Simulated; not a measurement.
# Ni3Sn4: from a guess to a relaxed structure, part 2 of 4

Aim: relax a trial structure of Ni3Sn4 and see where it ends.

DFT PBE, scalar-relativistic, plane waves, PAW.

## (3) Coarse relaxation

File input.yaml:

```yaml
crystal:
  lattice:
    - [6.27442733, 0.0, 0.0]
    - [-3.13721367, 5.43381346, 0.0]
    - [0.0, 0.0, 5.05264832]
  atoms:
    - { symbol: Ni, position: [0.33333333, 0.66666667, 0.95895938], spin: 2.0 }
    - { symbol: Ni, position: [0.66666667, 0.33333333, 0.95895938], spin: 2.0 }
    - { symbol: Ni, position: [0.0, 0.0, 0.24852972], spin: 2.0 }
    - { symbol: Sn, position: [0.0, 0.0, 0.72067758] }
    - { symbol: Sn, position: [0.5, 0.0, 0.18383821] }
    - { symbol: Sn, position: [0.0, 0.5, 0.18383821] }
    - { symbol: Sn, position: [0.5, 0.5, 0.18383821] }
basis:
  ecutwfc: 420
kpoints:
  mp_grid: { grid: [3, 3, 4] }
hamiltonian:
  xc: pbe
scf:
  occupations: { method: gaussian, width: 0.1 }
  lower_state_search: "off"
output:
  forces: true
  stress: true
  eigenvalues: true
  populations: true
magnetization:
  spin_polarized: true
relax:
  adjacent_minimum: "off"
  f_tol: 0.04
  max_steps: 70
  cell: { stress_tol: 0.4 }
```

On the command line:

```
> dft run input.yaml --threads 4 --pin off --max-ram 8192MiB --backend cpu --events-out ev --progress --plain --runs-dir out
```

The program printed:

```text
Warning: RAYON_NUM_THREADS=4 ignored (pool sized by the plan → 4); use --threads N
Engine: dft, aarch64-unknown-linux-gnu
Pseudopotentials: kind: paw
Pseudopotential: Ni, paw, valence charge 18, recommended cutoff 420 eV (normal), Ni.paw
Pseudopotential: Sn, paw, valence charge 14, recommended cutoff 420 eV (normal), Sn.paw
Functional definition: PBE
  parameter kappa = 0.804
  parameter beta = 0.06672455060314922
  exchange = pbe_x(kappa = kappa, mu = beta*pi^2/3)
  correlation = pbe_c(beta = beta)
Crystal: 7 atoms, lattice volume = 172.265 Å³
Basis set: ecut = 420 eV, 3389 PW (Γ), exchange–correlation on 90×90×72 points (8 copies of the dense FFT grid, shifted against one another)
Bands: 70, of which v1, the nominal top of the filled ones, is band 55 counted from 1 (54 counted from 0)
Symmetry: 12 space group operations
Space group: P6mm (ITA 183), of the structure as read, at distance tolerance 5.6e-5 Å
Magnetic group: BNS 183.185 (UNI 1415), of the structure as read, at distance tolerance 5.6e-5 Å
k-points: 9 of 36 (time reversal used)
Non-local potential: Ni, projectors of the file, l = 0: 3, l = 1: 2, l = 2: 3, l = 3: 1
Non-local potential: Sn, projectors of the file, l = 0: 2, l = 1: 2, l = 2: 2, l = 3: 2
PAW form: soft (Blöchl's): semilocal exchange-correlation on the pseudo side does not see the compensation charge
PAW one-centre angular grid: Ni, 590 points (default); XC on 64 Gauss nodes
PAW one-centre angular grid: Sn, 590 points (default); XC on 64 Gauss nodes
Initial density: superposition of atomic densities (chi_scale 0.1, normalization cell)
Starting moments: Σ|m| = 6 μB on 3 of 7 sites
Initial wavefunctions: pseudopotential atomic-orbital guess
Functional: x = pbe(κ = 0.804, μ = 0.2195149727645171), c = pbe(β = 0.06672455060314922)
SCF iter   1: F=—  HF=-41614.679895 eV  |F-HF|=—  |Δ(HF+E_count)|=         —  Δρ=1.94e-1 (↑3.00e-2 ↓1.94e-1)  dr2=5.18e1  dr2_m=1.85e1  M=0.688 μB ∫|m|=0.873 μB  β_m=0.30  ethr=3.10e-3  ⟨swp⟩=7.9  Hψ=5524  notcnv=0  defer=11
preconditioner: auto → Resta (q_TF=auto, 2.532 Å⁻¹)  ε∞=3.6  [insulator: Δε(μ)=0.108 eV  Ē_g=16.323 eV  σ=0.100 eV  W_gap=0.55  n_scr=46 (ndim 8)  ℏωp=26.2 eV  f_vac=0.032  D(μ)=2.77/eV (n_scr^D=20)  ε∞_Penn≈3.6]
spin=Collinear: Resta preconditioning applied to the charge; magnetization (m = ρ↑ − ρ↓) channel mixes plain (no charge-response kernel on spin).
SCF iter   2: F=—  HF=-41609.579395 eV  |F-HF|=—  |Δ(HF+E_count)|=    5.10e0  Δρ=1.22e-1 (↑1.22e-1 ↓1.02e-1)  dr2=4.01e1  dr2_m=8.45e0  M=2.949 μB ∫|m|=3.590 μB  β_m=0.30  ethr=3.10e-3  ⟨swp⟩=3.7  Hψ=2986  notcnv=0  defer=120
preconditioner: auto → Kerker (q_TF=auto, 2.532 Å⁻¹)  [metal: Δε(μ)=0.019 eV  Ē_g=15.778 eV  σ=0.100 eV  W_gap=0.11  n_scr=46 (ndim 8)  ℏωp=26.2 eV  f_vac=0.034  D(μ)=6.97/eV (n_scr^D=58)]
spin=Collinear: Kerker preconditioning applied to the charge; magnetization (m = ρ↑ − ρ↓) channel mixes plain (no charge-response kernel on spin).
SCF iter   3: F=—  HF=-41608.550233 eV  |F-HF|=—  |Δ(HF+E_count)|=    1.03e0  Δρ=1.31e-1 (↑7.51e-2 ↓1.31e-1)  dr2=1.54e1  dr2_m=1.44e1  M=1.315 μB ∫|m|=1.680 μB  β_m=0.30  ethr=3.10e-3  ⟨swp⟩=3.2  Hψ=2852  notcnv=0  defer=115
Mixer restart at iter 3: flushing history
spin-set hold released at iteration 3 (the charge has settled, or the pull on large starting moments outlasts its swing): the magnetisation degrees of freedom join the quasi-Newton model from the next iteration; the mixer history was flushed
SCF iter   4: F=—  HF=-41608.524703 eV  |F-HF|=—  |Δ(HF+E_count)|=   2.55e-2  Δρ=9.25e-2 (↑7.20e-2 ↓9.25e-2)  dr2=2.22e1  dr2_m=5.29e0  M=2.107 μB ∫|m|=2.545 μB  β_m=0.30  ethr=3.10e-3  ⟨swp⟩=3.5  Hψ=2683  notcnv=0  defer=119
SCF iter   5: F=—  HF=-41609.108319 eV  |F-HF|=—  |Δ(HF+E_count)|=   5.84e-1  Δρ=1.04e-1 (↑5.28e-2 ↓1.04e-1)  dr2=1.59e1  dr2_m=6.58e0  M=1.015 μB ∫|m|=1.330 μB  β_m=0.14  ethr=3.10e-3  ⟨swp⟩=2.8  Hψ=2643  notcnv=0  defer=116
SCF iter   6: F=—  HF=-41607.982448 eV  |F-HF|=—  |Δ(HF+E_count)|=    1.13e0  Δρ=5.66e-2 (↑3.11e-2 ↓5.66e-2)  dr2=3.36e0  dr2_m=2.72e0  M=0.957 μB ∫|m|=1.181 μB  β_m=0.22  ethr=3.10e-3  ⟨swp⟩=2.1  Hψ=1829  notcnv=0  defer=118
SCF iter   7: F=—  HF=-41607.894642 eV  |F-HF|=—  |Δ(HF+E_count)|=   8.78e-2  Δρ=1.63e-2 (↑1.19e-2 ↓1.63e-2)  dr2=6.12e-1  dr2_m=2.29e-1  M=0.467 μB ∫|m|=0.614 μB  β_m=0.61  ethr=3.05e-3  ⟨swp⟩=2.2  Hψ=1442  notcnv=0  defer=119
SCF iter   8: F=—  HF=-41607.942941 eV  |F-HF|=—  |Δ(HF+E_count)|=   4.83e-2  Δρ=2.02e-2 (↑5.02e-3 ↓2.02e-2)  dr2=1.09e0  dr2_m=1.19e-1  M=0.289 μB ∫|m|=0.385 μB  β_m=0.64  ethr=5.56e-4  ⟨swp⟩=2.1  Hψ=2043  notcnv=0  defer=115
SCF iter   9: F=—  HF=-41607.890174 eV  |F-HF|=—  |Δ(HF+E_count)|=   5.28e-2  Δρ=8.18e-3 (↑8.18e-3 ↓3.25e-3)  dr2=1.02e-1  dr2_m=2.77e-2  M=0.257 μB ∫|m|=0.312 μB  β_m=0.65  ethr=5.56e-4  ⟨swp⟩=2.1  Hψ=1462  notcnv=0  defer=115
SCF iter  10: F=—  HF=-41607.887951 eV  |F-HF|=—  |Δ(HF+E_count)|=   2.22e-3  Δρ=5.20e-3 (↑5.20e-3 ↓9.51e-4)  dr2=3.56e-2  dr2_m=1.27e-2  M=0.181 μB ∫|m|=0.216 μB  β_m=0.82  ethr=9.27e-5  ⟨swp⟩=1.7  Hψ=1565  notcnv=0  defer=110
SCF iter  11: F=—  HF=-41607.907609 eV  |F-HF|=—  |Δ(HF+E_count)|=   1.97e-2  Δρ=8.76e-3 (↑5.14e-3 ↓8.76e-3)  dr2=3.32e-1  dr2_m=7.17e-3  M=0.087 μB ∫|m|=0.105 μB  β_m=0.91  ethr=3.24e-5  ⟨swp⟩=2.0  Hψ=1590  notcnv=0  defer=110  recentre
SCF iter  12: F=—  HF=-41607.890443 eV  |F-HF|=—  |Δ(HF+E_count)|=   1.72e-2  Δρ=3.91e-3 (↑8.68e-4 ↓3.91e-3)  dr2=2.25e-2  dr2_m=7.79e-3  M=0.102 μB ∫|m|=0.124 μB  β_m=0.87  ethr=3.24e-5  ⟨swp⟩=1.8  Hψ=1567  notcnv=0  defer=110
SCF iter  13: F=—  HF=-41607.890769 eV  |F-HF|=—  |Δ(HF+E_count)|=   3.26e-4  Δρ=1.51e-3 (↑1.51e-3 ↓7.01e-4)  dr2=1.46e-3  dr2_m=1.92e-3  M=0.043 μB ∫|m|=0.058 μB  β_m=0.94  ethr=2.05e-5  ⟨swp⟩=1.2  Hψ=1261  notcnv=0  defer=110
SCF iter  14: F=—  HF=-41607.891136 eV  |F-HF|=—  |Δ(HF+E_count)|=   3.67e-4  Δρ=5.77e-4 (↑5.77e-4 ↓3.05e-4)  dr2=4.76e-4  dr2_m=2.34e-4  M=0.013 μB ∫|m|=0.020 μB  β_m=0.97  ethr=1.32e-6  ⟨swp⟩=2.0  Hψ=1704  notcnv=0  defer=110
SCF iter  15: F=—  HF=-41607.891186 eV  |F-HF|=—  |Δ(HF+E_count)|=   4.98e-5  Δρ=3.06e-4 (↑2.15e-4 ↓3.06e-4)  dr2=3.80e-4  dr2_m=5.21e-6  M=0.003 μB ∫|m|=0.004 μB  β_m=0.84  ethr=4.32e-7  ⟨swp⟩=2.4  Hψ=1796  notcnv=0  defer=110
SCF iter  16: F=—  HF=-41607.891162 eV  |F-HF|=—  |Δ(HF+E_count)|=   2.41e-5  Δρ=2.11e-4 (↑1.84e-4 ↓2.11e-4)  dr2=2.44e-4  dr2_m=4.66e-7  M=0.001 μB ∫|m|=0.002 μB  β_m=0.92  ethr=3.46e-7  ⟨swp⟩=2.0  Hψ=1469  notcnv=0  defer=110
SCF iter  17: F=—  HF=-41607.891150 eV  |F-HF|=—  |Δ(HF+E_count)|=   1.17e-5  Δρ=8.23e-5 (↑6.53e-5 ↓8.23e-5)  dr2=3.10e-5  dr2_m=2.35e-7  M=0.001 μB ∫|m|=0.001 μB  β_m=0.95  ethr=2.22e-7  ⟨swp⟩=1.0  Hψ=1150  notcnv=0  defer=110
SCF iter  18: F=—  HF=-41607.891149 eV  |F-HF|=—  |Δ(HF+E_count)|=   7.87e-7  Δρ=2.05e-5 (↑9.38e-6 ↓2.05e-5)  dr2=1.40e-6  dr2_m=8.51e-8  M=0.001 μB ∫|m|=0.001 μB  β_m=0.97  ethr=2.82e-8  ⟨swp⟩=2.0  Hψ=1260  notcnv=0  defer=110
SCF iter  19: F=—  HF=-41607.891149 eV  |F-HF|=—  |Δ(HF+E_count)|=   8.80e-9  Δρ=9.34e-6 (↑3.25e-6 ↓9.34e-6)  dr2=1.45e-7  dr2_m=4.22e-8  M=0.001 μB ∫|m|=0.001 μB  β_m=0.99  ethr=1.27e-9  ⟨swp⟩=2.1  Hψ=1562  notcnv=0  defer=110
iter 20 did not close the SCF: its close was put off for a magnetic moment that had not settled (scf_convergence_deferred on its scf_iter line)
SCF iter  20: F=-41607.891149 eV  HF=-41607.891149 eV  |F-HF|=4.95e-8  |Δ(HF+E_count)|=   2.38e-8  Δρ=5.10e-6 (↑1.93e-6 ↓5.10e-6)  dr2=5.41e-8  dr2_m=8.05e-9  M=0.000 μB ∫|m|=0.000 μB  β_m=0.99  ethr=9.09e-11  ⟨swp⟩=12.1  Hψ=5835  notcnv=0
iter 21 did not close the SCF: its close was put off for a magnetic moment that had not settled (scf_convergence_deferred on its scf_iter line)
SCF iter  21: F=-41607.891149 eV  HF=-41607.891149 eV  |F-HF|=9.35e-9  |Δ(HF+E_count)|=  3.13e-10  Δρ=1.67e-6 (↑1.02e-6 ↓1.67e-6)  dr2=9.32e-9  dr2_m=4.66e-10  M=0.000 μB ∫|m|=0.000 μB  β_m=0.95  ethr=4.91e-11  ⟨swp⟩=2.0  Hψ=3832  notcnv=0
SCF iter  22: F=-41607.891149 eV  HF=-41607.891149 eV  |F-HF|=2.26e-9  |Δ(HF+E_count)|=  1.67e-10  Δρ=7.56e-7 (↑6.50e-7 ↓7.56e-7)  dr2=2.56e-9  dr2_m=1.57e-11  M=0.000 μB ∫|m|=0.000 μB  ethr=8.48e-12  ⟨swp⟩=2.0  Hψ=3199  notcnv=0
WARN: the starting moments were not kept: the SCF closed with an absolute magnetisation of 1.9e-5 μB, where they sum to 6 μB in size (3 sites). That is at most 0.1 of that sum. Measured as dr2_m measures the in/out step, that magnetisation stands 5.7e-11 eV from none, at or under the dr2_threshold of 1.0e-7 eV: it is no larger than a step whose dr2_m would equal this threshold. The system may hold no moment; this SCF shows only that its start led to no more than that. To try another start: raise the starting moments (crystal.atoms[].spin, magnetization.per_species, magnetization.initial_magnetization, or on a non-collinear deck that types none of these the spinor_matrix: blocks that start its atoms; where the total moment is fixed, keep their sum and leave initial_magnetization as it is; typed ones take the place of any that the run laid by itself, positive ones on a crystal's lanthanoids without a Hubbard term where scf.initial_density.shell_occupations: [] is typed) or, if the notice of its spin-set hold's release reads "site moments contracting" or "site moments show no strong build", lengthen the hold (scf.mixing.spin_hold: { on: { confirm: 4 } }). Each may lead to a state that holds a moment. A second SCF, from the converged charge density, with the starting moments and any scf.initial_density.shell_occupations laid on it anew, would have followed, and was not run: the deck does not ask for one (magnetization.retry_lost_moments is false, the default). To let it run, set magnetization.retry_lost_moments: true and run the deck again, where that key's refused combinations let it; where memory then withholds it, that run's warning says so.
SCF 1 converged in 22 iterations: F = -41607.891149 eV  dr2 = 2.56e-9
relax step   1: F+E_penalty+E_count = -41607.89114948 eV  Δ(F+E_penalty+E_count) = +0.000e0 eV  max|allowed force component| = 7.466e0 eV/Å  Δτ_max = 0.0000 Å  P = +16.661 GPa  Ω = 172.265 Å³  (22 SCF iters, dr2 threshold 1.00e-7 eV, accepted)
[... from here on, the SCF cycles and remarks between the steps are left out ...]
relax step   2: F+E_penalty+E_count = -41611.59777291 eV  Δ(F+E_penalty+E_count) = -3.707e0 eV  max|allowed force component| = 2.681e0 eV/Å  Δτ_max = 0.1970 Å  P = +2.206 GPa  Ω = 178.390 Å³  energy of the carried Pulay correction = -2.997e-3 eV  (16 SCF iters, dr2 threshold 7.00e-7 eV, accepted)
relax step   3: F+E_penalty+E_count = -41612.89406576 eV  Δ(F+E_penalty+E_count) = -1.296e0 eV  max|allowed force component| = 1.419e0 eV/Å  Δτ_max = 0.1906 Å  P = +1.080 GPa  Ω = 157.069 Å³  energy of the carried Pulay correction = +7.918e-3 eV  (18 SCF iters, dr2 threshold 7.00e-7 eV, accepted)
relax step   4: F+E_penalty+E_count = -41613.33613031 eV  Δ(F+E_penalty+E_count) = -4.421e-1 eV  max|allowed force component| = 9.281e-1 eV/Å  Δτ_max = 0.1938 Å  P = +3.346 GPa  Ω = 140.764 Å³  energy of the carried Pulay correction = +1.727e-2 eV  (15 SCF iters, dr2 threshold 7.00e-7 eV, accepted)
relax step   5: F+E_penalty+E_count = -41613.45318818 eV  Δ(F+E_penalty+E_count) = -1.171e-1 eV  max|allowed force component| = 3.891e-1 eV/Å  Δτ_max = 0.1909 Å  P = +2.337 GPa  Ω = 140.676 Å³  energy of the carried Pulay correction = +1.733e-2 eV  (14 SCF iters, dr2 threshold 7.00e-7 eV, accepted)
relax step   6: F+E_penalty+E_count = -41613.49882163 eV  Δ(F+E_penalty+E_count) = -4.563e-2 eV  max|allowed force component| = 3.611e-1 eV/Å  Δτ_max = 0.1014 Å  P = +0.426 GPa  Ω = 143.320 Å³  energy of the carried Pulay correction = +1.574e-2 eV  (15 SCF iters, dr2 threshold 7.00e-7 eV, accepted)
relax step   7: F+E_penalty+E_count = -41613.53356615 eV  Δ(F+E_penalty+E_count) = -3.474e-2 eV  max|allowed force component| = 7.267e-2 eV/Å  Δτ_max = 0.1097 Å  P = +0.065 GPa  Ω = 142.423 Å³  energy of the carried Pulay correction = +1.628e-2 eV  (13 SCF iters, dr2 threshold 7.00e-7 eV, accepted)
relax step   8: F+E_penalty+E_count = -41613.53639274 eV  Δ(F+E_penalty+E_count) = -2.827e-3 eV  max|allowed force component| = 3.614e-2 eV/Å  Δτ_max = 0.0544 Å  P = +0.125 GPa  Ω = 142.411 Å³  energy of the carried Pulay correction = +1.628e-2 eV  (15 SCF iters, dr2 threshold 3.30e-7 eV, accepted)
relax step   9: F+E_penalty+E_count = -41613.52815076 eV  Δ(F+E_penalty+E_count) = +8.242e-3 eV  max|allowed force component| = 3.591e-2 eV/Å  Δτ_max = 0.0000 Å  P = +0.073 GPa  Ω = 142.411 Å³  stress off target by 2.43e-1 GPa  SCF on the basis re-selected at this cell (its energy is not comparable with the rows above)  (8 SCF iters)
basis re-selected at this cell: Δ(F+E_penalty+E_count) = +8.242e-3 eV, ΔP = -0.053 GPa vs the last step (what re-selecting the basis moved, of the pressure what is left beyond the Pulay correction that the steps carried, after the strain that the cell walked since its last selection, with what the two solves' SCF thresholds leave and, on support functions, any second-order correction that the steps lacked; it is no measure of the basis error at this ecutwfc). The dense FFT grid was sized anew with the basis: this SCF ran on 45×45×32 points, the steps before it on 45×45×36, so part of this shift can come from that change (see relax.cell in the input reference). This SCF's stress stands 2.43e-1 GPa from its target on what of the cell is left free (relax.cell.stress_tol is 4.00e-1 GPa) and its largest allowed force component is 3.59e-2 eV/Å (relax.f_tol is 4.00e-2 eV/Å): within both
SCF converged after 8 iterations
Magnetization: -0.0001 μB (55.0000 up, 55.0000 down)
Absolute magnetization: 0.0001 μB (∫|ρ↑−ρ↓|, with the PAW one-centre terms)
Spin contamination: 0.0000 ħ² per cell (⟨S²⟩ above its minimum at these occupations)
Per-site moments (μB) at R_I (Å): [(-1.7574209155762928e-5, 1.1722219575311175), (-1.7574209156029588e-5, 1.1722219575311175), (-4.802507153975714e-6, 0.9374283091273278), (-1.7263718436899793e-7, 0.9374283091273278), (-2.0803164445810262e-6, 1.1722219575311175), (-2.0803164439083783e-6, 1.1722219575311175), (-2.0803164443263213e-6, 1.1722219575311175)]
Free energy (F): -41613.528151 eV
Harris-Foulkes:  -41613.528151 eV  (|F-HF|=1.27e-9)
Internal energy: -41613.479852 eV  (E = F + TS)
E sigma→0 (E₀):  -41613.504001 eV
Entropy (-TS):   -0.048299 eV (-6.900 meV/atom)
Fermi energy:    12.279833 eV
--- Per-component energies (eV) ---
  E_band       = -1387.643045
  E_kinetic    = 1600.639840
  E_local      = -16407.445498  (includes V_loc(G=0)·N_el)
  E_nonlocal   = 1806.047920
  E_hartree    = 7683.761423
  E_xc         = -1779.827992
  E_vxc        = -705.959339  (∫ρ·V_xc dr)
  E_paw        = -21462.790175  (= ΣΔE_a)
  E_vpaw       = -3048.452632  (= ΣTr[D̂ρ^β])
  E_aug_tail   = 0.001502  (compensation charges beyond the density's cutoff)
  E_ewald      = -13053.866873
  E_smearing   = -0.048299  (= −TS)
  E_closure    = 0.000000  (closes the sum)
  Σ components = -41613.528151   (vs F -41613.528151, Δ=0.00e0)
--- Forces (eV/Å), atoms counted from 1 ---
  atom   1  Ni     0.00000000    -0.00000000     0.00344069
  atom   2  Ni    -0.00000000     0.00000000     0.00344069
  atom   3  Ni     0.00000000    -0.00000000    -0.00899413
  atom   4  Sn    -0.00000000     0.00000000     0.03590639
  atom   5  Sn     0.00000000     0.00000000    -0.01126525
  atom   6  Sn    -0.00000000     0.00000000    -0.01126525
  atom   7  Sn    -0.00000000     0.00000000    -0.01126525
  max |Σ_I F_I| component: 2.12e-6 eV/Å
--- Stress (GPa, compression-positive) ---
       -0.012844       0.000000       0.000000
        0.000000      -0.012844      -0.000000
        0.000000      -0.000000       0.243222
  P = ⅓ Tr σ = 0.0725 GPa (0.725 kbar)
--- Band table (eV; the first three rows and the last of 18) ---
  k-point 0 ↑: bands = ["-90.6161", "-90.2292", "-90.2291", "-51.2889", "-50.9252", "-50.9252", "-50.8746", "-50.8744", "-50.5481", "-50.5481", "-50.5469", "-50.5469", "-9.4759", "-9.4226", "-9.4226", "-9.2746", "-9.2401", "-9.1953", "-9.1953", "-9.1877", "-9.1838", "-9.1838", "-9.1337", "-9.1337", "-9.0869", "-9.0869", "-9.0766", "-9.0527", "-9.0527", "-9.0074", "-9.0074", "-8.9708", "1.2506", "5.2258", "6.5965", "6.5965", "6.7192", "8.2212", "8.2212", "9.4954", "10.3179", "10.3179", "10.4779", "10.4779", "10.5864", "10.9383", "11.0145", "11.0145", "11.0573", "11.0573", "11.5049", "11.5049", "11.5902", "11.5902", "11.6320", "12.3728", "13.7798", "15.0266", "15.0266", "15.9156", "15.9156", "16.4908", "16.9198", "17.2894", "17.2894", "17.3545", "18.2769", "18.2825", "18.2825", "19.1253"]
[... 3 lines left out ...]
--- Relaxed structure (8 steps of the walk, 8 accepted, 1 SCFs on fresh bases) ---
  F+E_penalty+E_count = -41613.52815076 eV   max|allowed force component| = 3.591e-2 eV/Å   (the final SCF, on the basis selected at the relaxed cell)
  cell:  # Å, volume = 142.4109 Å³
    - [6.014728142150091, 2.7672682762700357e-9, -2.9680955960870368e-33]
    - [-3.00736407347157, 5.208907366575526, 2.1580062507958494e-33]
    - [-1.690584968452481e-33, 1.6031409183601094e-34, 4.545489259796522]
  atoms:
    - { symbol: Ni, position: [0.3333333333333332, 0.6666666666666665, 0.8019039064186537] }
    - { symbol: Ni, position: [0.6666666666666665, 0.3333333333333333, 0.8019039064186537] }
    - { symbol: Ni, position: [2.1804583258867032e-34, 6.40724411045542e-34, 0.2221700470720054] }
    - { symbol: Sn, position: [9.31405242838956e-34, 3.689914368187355e-34, 0.7222121004605463] }
    - { symbol: Sn, position: [0.5, -9.135108424469108e-36, 0.29681690987671355] }
    - { symbol: Sn, position: [5.551115123125783e-17, 0.5, 0.29681690987671355] }
    - { symbol: Sn, position: [0.4999999999999999, 0.49999999999999994, 0.29681690987671355] }
--- Löwdin populations: 7 sites ---
  site symbol       q [e]    m [muB]
     0     Ni     17.5764    -0.0000
     1     Ni     17.5764    -0.0000
     2     Ni     17.6522    -0.0000
     3     Sn     14.0840    -0.0000
     4     Sn     14.1815    -0.0000
     5     Sn     14.1815    -0.0000
     6     Sn     14.1815    -0.0000
  spilling = 0.005147 (of n_electrons = 110.000000)
```

Wall time 94 s (4 threads of Arm Neoverse V1, shared host); peak memory 0.69 GiB.

Step by step:

| step | energy from step 1 (eV/cell) | largest force component (eV/Å) | pressure (GPa) | volume (Å³) |
| --- | --- | --- | --- | --- |
| 1 | 0.0000 | 7.4664 | 16.66 | 172.27 |
| 2 | -3.7066 | 2.6807 | 2.21 | 178.39 |
| 3 | -5.0029 | 1.4195 | 1.08 | 157.07 |
| 4 | -5.4450 | 0.9281 | 3.35 | 140.76 |
| 5 | -5.5620 | 0.3891 | 2.34 | 140.68 |
| 6 | -5.6077 | 0.3611 | 0.43 | 143.32 |
| 7 | -5.6424 | 0.0727 | 0.06 | 142.42 |
| 8 | -5.6452 | 0.0361 | 0.13 | 142.41 |
| 9 | -5.6370 | 0.0359 | 0.07 | 142.41 |

Step 1 is the start. Step 9 repeats the geometry before it on a plane-wave basis chosen anew for that cell, so its energy need not be comparable with the rows above.

|  | before | after | change |
| --- | --- | --- | --- |
| a (Å) | 6.274 | 6.015 | -4.1 % |
| b (Å) | 6.274 | 6.015 | -4.1 % |
| c (Å) | 5.053 | 4.545 | -10.0 % |
| volume (Å³/atom) | 24.61 | 20.34 | -17.3 % |
| shortest distance (Å) | 2.138 | 2.273 | +6.3 % |
| space group (0.01 Å) | P6mm | P6mm | same |

Forces and stress were held to the start's 12 operations: a distortion of lower symmetry was not tested.

By site:

```tsv
atom	Löwdin electrons
Ni1	17.58
Ni2	17.58
Ni3	17.65
Sn4	14.08
Sn5	14.18
Sn6	14.18
Sn7	14.18
```

The Löwdin counts miss 0.57 of the 110 electrons, which the atomic orbitals do not span, so they are no charges.

(Continued in part 3 of 4.)
